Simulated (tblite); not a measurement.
**CHBF4O (SMILES FBOC(F)(F)F) at GFN1-xTB**

We compute a geometry optimisation of CHBF4O. Input form: a Python script.

Program for the calculation: tblite 0.8.0.

33 further runs of the same task are left out: 33 set aside as unsound or not needed.

### 1 The structure to begin with

CHBF4O: 8 atoms, total charge 0, spin state singlet. As SMILES, `FBOC(F)(F)F`. Geometry: relaxed at PBE0-D4/def2-TZVP. This is one conformer, not always the lowest. The run starts from this shape.

Bond lengths: F1–B2 1.311 Å, B2–O3 1.369 Å, O3–C4 1.351 Å, C4–F5 1.320 Å, C4–F6 1.332 Å, C4–F7 1.332 Å, B2–H8 1.189 Å. Angles: F1–B2–O3 115.5°, B2–O3–C4 121.9°, O3–C4–F5 108.7°, O3–C4–F6 111.6°, O3–C4–F7 111.6°, F5–C4–F6 108.5°, F5–C4–F7 108.5°, F6–C4–F7 107.8°, F1–B2–H8 121.4°, O3–B2–H8 123.1°.

### 2 A structure relaxation at GFN1-xTB

input.xyz

```xyz
8

F     -0.900600    -2.205500    -0.921400
B     -0.158900    -1.311300    -0.313700
O     -0.602900    -0.019500    -0.399600
C      0.062200     1.004600     0.179100
F     -0.590100     2.125800    -0.065900
F      0.152600     0.847700     1.498900
F      1.298900     1.121000    -0.302100
H      0.831000    -1.620100     0.268800
```

script.py

```python
import json
import numpy as np
from tblite.interface import Calculator
from tblite.interface import symbols_to_numbers
from scipy.optimize import minimize

symbols = list(map(str, np.loadtxt("input.xyz", skiprows=2, usecols=0, dtype=str, ndmin=1)))
numbers = np.array(symbols_to_numbers(symbols))
positions = np.loadtxt("input.xyz", skiprows=2, usecols=(1, 2, 3), ndmin=2) / 0.529177210903

tb = Calculator("GFN1-xTB", numbers, positions, charge=0, uhf=0)
tb.set("verbosity", 0)
tb.set("accuracy", 0.01)
last, frames, energies, grads = [None], [], [], []

def fun(x):
    tb.update(x.reshape(-1, 3))
    last[0] = tb.singlepoint(last[0])
    return float(last[0].get('energy')), last[0].get('gradient').ravel()

def show(x):
    e, g = fun(x)
    frames.append(x.reshape(-1, 3).tolist())
    energies.append(e)
    grads.append(g.reshape(-1, 3).tolist())
    print(f"{len(energies) - 1:4d} {e:16.9f} {np.abs(g).max():12.3e} {np.linalg.norm(g):12.3e}")

print("step      energy/Eh       max grad     grad norm")
show(positions.ravel())
opt = minimize(fun, positions.ravel(), jac=True, method="BFGS", callback=show, options={"gtol": 3e-05, "maxiter": 500})
print("converged:", opt.success, "-", opt.message)
fun(opt.x)
sp = last[0]
final = opt.x.reshape(-1, 3)
print("final geometry (angstrom)")
for s, p in zip(symbols, final * 0.529177210903):
    print(f"{s:<2} {p[0]:12.6f} {p[1]:12.6f} {p[2]:12.6f}")
print(f"E(total): {sp.get('energy'):.8f} Eh")
eps = np.atleast_2d(sp.get("orbital-energies")) * 27.211386
occ = np.atleast_2d(sp.get("orbital-occupations"))
filled = occ.sum(axis=0) if eps.shape[0] == 1 else occ[0]
homo = np.nonzero(filled > 0.5)[0].max()
print("  MO   occupation   energy/eV")
for i in range(max(0, homo - 4), min(eps.shape[1], homo + 5)):
    print(f"{i + 1:4d} {filled[i]:10.4f} {eps[0, i]:12.4f}")
mu = sp.get("dipole") * 2.541746
print(f"dipole: {np.linalg.norm(mu):.4f} D, components " + " ".join(f"{c:.4f}" for c in mu))
q = sp.get("charges")
print("Charges:", " ".join(f"{s}{i + 1}={c:+.4f}" for i, (s, c) in enumerate(zip(symbols, q))))
out = {k: np.asarray(sp.get(k)).tolist() for k in ("energy", "gradient", "charges", "dipole", "orbital-energies", "orbital-occupations")}
out.update(symbols=symbols, positions=(positions * 0.529177210903).tolist(), final=final.tolist(), frames=frames, step_energies=energies, grads=grads, success=bool(opt.success))
json.dump(out, open("results.json", "w"))
```

Started as:

```
$ python script.py
```

What it wrote:

```text
step      energy/Eh       max grad     grad norm
   0    -29.414045483    1.147e-02    2.544e-02
   1    -29.414470840    5.033e-03    1.014e-02
   2    -29.414586817    3.492e-03    6.699e-03
   3    -29.414648979    3.096e-03    6.036e-03
   4    -29.414709833    3.131e-03    5.236e-03
   5    -29.414749434    2.791e-03    4.677e-03
   6    -29.414787725    2.100e-03    4.446e-03
   7    -29.414820575    1.824e-03    4.380e-03
   8    -29.414852887    1.643e-03    4.224e-03
   9    -29.414882425    1.732e-03    4.058e-03
  10    -29.414911420    1.901e-03    4.055e-03
  11    -29.414941378    1.697e-03    4.220e-03
  12    -29.414974356    1.888e-03    4.512e-03
  13    -29.415014011    2.383e-03    4.931e-03
  14    -29.415063245    2.845e-03    5.290e-03
  15    -29.415114194    2.305e-03    5.003e-03
  16    -29.415150087    1.423e-03    3.727e-03
  17    -29.415167713    9.330e-04    2.218e-03
  18    -29.415174296    6.868e-04    1.350e-03
  19    -29.415176600    4.706e-04    9.925e-04
  20    -29.415178129    3.793e-04    7.561e-04
  21    -29.415179074    2.992e-04    5.580e-04
  22    -29.415179492    1.781e-04    3.515e-04
  23    -29.415179637    1.174e-04    2.094e-04
  24    -29.415179696    6.749e-05    1.407e-04
  25    -29.415179725    3.847e-05    9.517e-05
  26    -29.415179736    2.340e-05    6.186e-05
converged: True - Optimization terminated successfully.
final geometry (angstrom)
F     -0.937608    -2.190778    -0.942662
B     -0.138625    -1.353354    -0.307222
O     -0.540909    -0.035436    -0.362639
C      0.058321     1.027873     0.180187
F     -0.626936     2.131133    -0.088500
F      0.156758     0.921295     1.511524
F      1.302024     1.194449    -0.287762
H      0.819175    -1.752483     0.241174
E(total): -29.41517974 Eh
  MO   occupation   energy/eV
  17     2.0000     -15.9526
  18     2.0000     -15.9472
  19     2.0000     -15.6062
  20     2.0000     -15.5404
  21     2.0000     -14.0764
  22     0.0000      -7.2066
  23     0.0000      -3.0289
  24     0.0000      -1.4586
  25     0.0000      -0.0853
dipole: 1.2968 D, components 0.7903 -0.9645 0.3559
Charges: F1=-0.2669 B2=+0.6150 O3=-0.4196 C4=+0.8277 F5=-0.2175 F6=-0.2412 F7=-0.2412 H8=-0.0563
```

Run time: 0.9 s. Hardware: 1 thread of Intel Xeon at 2.70GHz, shared host.

The path in brief:

| step | energy from the first frame kept (eV) | largest force (eV/Å) |
| --- | --- | --- |
| 0 | 0.0000 | 0.7248 |
| 2 | -0.0147 | 0.1860 |
| 4 | -0.0181 | 0.1793 |
| 6 | -0.0202 | 0.1089 |
| 8 | -0.0220 | 0.1049 |
| 10 | -0.0236 | 0.1283 |
| 12 | -0.0253 | 0.1098 |
| 14 | -0.0277 | 0.1730 |
| 16 | -0.0301 | 0.0824 |
| 18 | -0.0307 | 0.0356 |
| 20 | -0.0308 | 0.0236 |
| 22 | -0.0309 | 0.0121 |
| 24 | -0.0309 | 0.0036 |
| 26 | -0.0309 | 0.0015 |

After the run. Bond lengths: F1–B2 1.320 Å, B2–O3 1.379 Å, O3–C4 1.336 Å, C4–F5 1.326 Å, C4–F6 1.339 Å, C4–F7 1.339 Å, B2–H8 1.174 Å. Angles: F1–B2–O3 114.2°, B2–O3–C4 127.8°, O3–C4–F5 110.4°, O3–C4–F6 111.9°, O3–C4–F7 111.9°, F5–C4–F6 107.8°, F5–C4–F7 107.8°, F6–C4–F7 106.8°, F1–B2–H8 120.2°, O3–B2–H8 125.6°.

### 3 Outcome

At GFN1-xTB:

| quantity | value |
| --- | --- |
| total energy at the end | -29.41518 Eh |
| dipole moment | 1.30 D |
| HOMO energy | -14.08 eV |
| LUMO energy | -7.21 eV |
| HOMO–LUMO gap | 6.87 eV |

At the final geometry: Bond lengths: F1–B2 1.320 Å, B2–O3 1.379 Å, O3–C4 1.336 Å, C4–F5 1.326 Å, C4–F6 1.339 Å, C4–F7 1.339 Å, B2–H8 1.174 Å. Angles: F1–B2–O3 114.2°, B2–O3–C4 127.8°, O3–C4–F5 110.4°, O3–C4–F6 111.9°, O3–C4–F7 111.9°, F5–C4–F6 107.8°, F5–C4–F7 107.8°, F6–C4–F7 106.8°, F1–B2–H8 120.2°, O3–B2–H8 125.6°. The optimisation took 26 steps and changed the energy by -0.031 eV. Mulliken charges run from -0.42 on O3 to +0.83 on C4.
